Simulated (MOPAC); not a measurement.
# CH6MoN2O2 (SMILES C[O][Mo](=[NH])(=[NH])[OH]) at 4 levels

Wanted: a comparison of 4 runs (AM1, PM6, PM6-D3H4, PM7) of CH6MoN2O2. 

The calculation is run with MOPAC 23.2.5.

9 further runs of the same task are left out: 6 that didn't finish, 3 set aside as unsound or not needed.

## Step 1: The structure to begin with

CH6MoN2O2 has 12 atoms, charge 0, and is taken as a singlet. As SMILES, `C[O][Mo](=[NH])(=[NH])[OH]`. Geometry: a rough force-field guess. This is one conformer, not always the lowest.

Bond lengths: C1–O2 1.347 Å, O2–Mo3 2.020 Å, Mo3–N4 1.845 Å, Mo3–N5 1.928 Å, Mo3–O6 2.054 Å, C1–H7 1.113 Å, C1–H8 1.085 Å, C1–H9 1.191 Å, N4–H10 1.099 Å, N5–H11 1.058 Å, O6–H12 0.999 Å. Some angles: C1–O2–Mo3 104.9°, O2–Mo3–N4 112.9°, O2–Mo3–N5 108.6°, O2–Mo3–O6 110.5°, N4–Mo3–N5 108.7°, N4–Mo3–O6 108.2°, N5–Mo3–O6 107.8°, O2–C1–H7 112.9°, O2–C1–H8 112.8°, O2–C1–H9 107.2°.

## Step 2: Energy and forces at AM1 (run 1)

The input, calc.mop:

```
AM1 DISP GRADIENTS BONDS 1SCF AUX(PRECISION=6) THREADS=1
gradient of CH6MoN2O2

C -0.893300 1 -0.666700 1 -1.515600 1
O -0.431600 1 -1.240300 1 -0.387800 1
Mo 0.433600 1 0.265900 1 0.642700 1
N -0.793600 1 1.426000 1 1.386000 1
N 1.506000 1 -0.490100 1 2.055100 1
O 1.680300 1 1.348800 1 -0.579100 1
H -0.080100 1 -0.268600 1 -2.163700 1
H -1.519600 1 -1.332800 1 -2.100200 1
H -1.567400 1 0.259300 1 -1.189600 1
H -1.568000 1 1.039400 1 2.064000 1
H 1.038400 1 -1.056000 1 2.817300 1
H 2.272500 1 0.659800 1 -0.995000 1
```

Command:

```console
mopac calc.mop
```

calc.out:

```text
MOPAC v23.2.5
AM1 CALCULATION RESULTS
[...]
           Empirical Formula: C H6 N2 O2 Mo  =    12 atoms
      MOLECULAR POINT GROUP   :   C1
[...]
     SCF FIELD WAS ACHIEVED
[...]
                              SUM =         37.79012 KCAL/MOL = FINAL HEAT OF FORMATION
          TOTAL ENERGY            =      -1454.91191 EV
          ELECTRONIC ENERGY       =      -4678.70865 EV
          CORE-CORE REPULSION     =       3223.79674 EV
          COSMO AREA              =        141.35 SQUARE ANGSTROMS
          COSMO VOLUME            =        134.79 CUBIC ANGSTROMS
          GRADIENT NORM           =        326.30236          =       94.19538 PER ATOM
          IONIZATION POTENTIAL    =         10.098682 EV
          HOMO LUMO ENERGIES (EV) =        -10.099 -1.638
          NO. OF FILLED LEVELS    =         19
          MOLECULAR WEIGHT        =        174.0106         POINT GROUP:  C1
[...]
 DIPOLE           X         Y         Z       TOTAL
 POINT-CHG.    -1.285    -0.799    -0.316     1.546
 HYBRID        -0.652    -0.992     0.125     1.194
 SUM           -1.938    -1.791    -0.191     2.646
[...]
 * JOB ENDED NORMALLY *
[...]
```

It took 0.73 s on 1 thread of Arm Neoverse N1, shared host.

## Step 3: Energy and gradient at PM6 (run 2)

The input, calc.mop:

```
PM6 1SCF BONDS GRADIENTS DISP AUX(PRECISION=6) THREADS=1
CH6MoN2O2, PM6

C     -0.893300 1    -0.666700 1    -1.515600 1
O     -0.431600 1    -1.240300 1    -0.387800 1
Mo     0.433600 1     0.265900 1     0.642700 1
N     -0.793600 1     1.426000 1     1.386000 1
N      1.506000 1    -0.490100 1     2.055100 1
O      1.680300 1     1.348800 1    -0.579100 1
H     -0.080100 1    -0.268600 1    -2.163700 1
H     -1.519600 1    -1.332800 1    -2.100200 1
H     -1.567400 1     0.259300 1    -1.189600 1
H     -1.568000 1     1.039400 1     2.064000 1
H      1.038400 1    -1.056000 1     2.817300 1
H      2.272500 1     0.659800 1    -0.995000 1
```

Command:

```console
mopac calc.mop
```

calc.out:

```text
MOPAC v23.2.5
PM6 CALCULATION RESULTS
[...]
           Empirical Formula: C H6 N2 O2 Mo  =    12 atoms
      MOLECULAR POINT GROUP   :   C1
[...]
     SCF FIELD WAS ACHIEVED
[...]
                              SUM =         21.52804 KCAL/MOL = FINAL HEAT OF FORMATION
          TOTAL ENERGY            =      -1336.80279 EV
          ELECTRONIC ENERGY       =      -4487.33569 EV
          CORE-CORE REPULSION     =       3150.53290 EV
          COSMO AREA              =        141.35 SQUARE ANGSTROMS
          COSMO VOLUME            =        134.79 CUBIC ANGSTROMS
          GRADIENT NORM           =        253.38729          =       73.14661 PER ATOM
          IONIZATION POTENTIAL    =          9.068466 EV
          HOMO LUMO ENERGIES (EV) =         -9.068 -0.014
          NO. OF FILLED LEVELS    =         19
          MOLECULAR WEIGHT        =        174.0106         POINT GROUP:  C1
[...]
 DIPOLE           X         Y         Z       TOTAL
 POINT-CHG.    -1.987    -0.731    -0.686     2.226
 HYBRID        -0.273    -0.810    -0.001     0.855
 SUM           -2.260    -1.541    -0.687     2.820
[...]
 * JOB ENDED NORMALLY *
[...]
```

It took 0.04 s on 1 thread of Arm Neoverse N1, shared host.

Run 3 isn't shown in full; the table further down has it.

## Step 4: Energy and gradient at PM7 (run 4)

The input, job.mop:

```
PM7 1SCF DISP GRADIENTS BONDS AUX(PRECISION=9) THREADS=1
CH6MoN2O2, PM7

C -0.893300 1 -0.666700 1 -1.515600 1
O -0.431600 1 -1.240300 1 -0.387800 1
Mo 0.433600 1 0.265900 1 0.642700 1
N -0.793600 1 1.426000 1 1.386000 1
N 1.506000 1 -0.490100 1 2.055100 1
O 1.680300 1 1.348800 1 -0.579100 1
H -0.080100 1 -0.268600 1 -2.163700 1
H -1.519600 1 -1.332800 1 -2.100200 1
H -1.567400 1 0.259300 1 -1.189600 1
H -1.568000 1 1.039400 1 2.064000 1
H 1.038400 1 -1.056000 1 2.817300 1
H 2.272500 1 0.659800 1 -0.995000 1
```

Command:

```console
mopac job.mop
```

job.out:

```text
MOPAC v23.2.5
PM7 CALCULATION RESULTS
[...]
           Empirical Formula: C H6 N2 O2 Mo  =    12 atoms
      MOLECULAR POINT GROUP   :   C1
[...]
     SCF FIELD WAS ACHIEVED
[...]
                              SUM =        -26.60230 KCAL/MOL = FINAL HEAT OF FORMATION
          TOTAL ENERGY            =      -1366.84137 EV
          ELECTRONIC ENERGY       =      -4553.78578 EV
          CORE-CORE REPULSION     =       3186.94441 EV
          COSMO AREA              =        141.35 SQUARE ANGSTROMS
          COSMO VOLUME            =        134.79 CUBIC ANGSTROMS
          GRADIENT NORM           =        239.03599          =       69.00375 PER ATOM
          IONIZATION POTENTIAL    =          9.710477 EV
          HOMO LUMO ENERGIES (EV) =         -9.710 -0.560
          NO. OF FILLED LEVELS    =         19
          MOLECULAR WEIGHT        =        174.0106         POINT GROUP:  C1
[...]
 DIPOLE           X         Y         Z       TOTAL
 POINT-CHG.    -1.912    -0.820    -0.853     2.249
 HYBRID        -0.471    -0.873     0.615     1.167
 SUM           -2.383    -1.694    -0.238     2.933
[...]
 * JOB ENDED NORMALLY *
[...]
```

Run time: 0.69 s. Hardware: 1 thread of Arm Neoverse N1, shared host.

## Step 5: Overview of the runs

```
run     level  heat of formation (kcal/mol)  dipole moment (D)  HOMO energy (eV)  LUMO energy (eV)  wall time
  1       AM1                         37.79               2.65            -10.10             -1.64     0.73 s
  2       PM6                         21.53               2.82             -9.07             -0.01     0.04 s
  3  PM6-D3H4                         24.66               2.82             -9.07             -0.01     0.06 s
  4       PM7                        -26.60               2.93             -9.71             -0.56     0.69 s
```

## Step 6: Results

| quantity | value |
| --- | --- |
| run 4: total energy | -50.23049 Eh |
| run 4: dipole moment | 2.93 D |
| run 4: HOMO energy | -9.71 eV |
| run 4: LUMO energy | -0.56 eV |
| run 4: HOMO–LUMO gap | 9.15 eV |
| run 4: dispersion energy | -4.05 kJ/mol |
| run 4: heat of formation at this unrelaxed shape | -26.6 kcal/mol |
| run 4: largest force on an atom | 5.327 eV/Å |

What this shows: The dipole moment (its size) runs from 2.65 D (AM1) to 2.93 D (PM7). The HOMO–LUMO gap runs from 8.46 eV (AM1) to 9.15 eV (PM7). Force-field and semi-empirical energies have zeros of their own, so their totals don't compare. All runs together took 1.5 s, the longest 0.73 s.
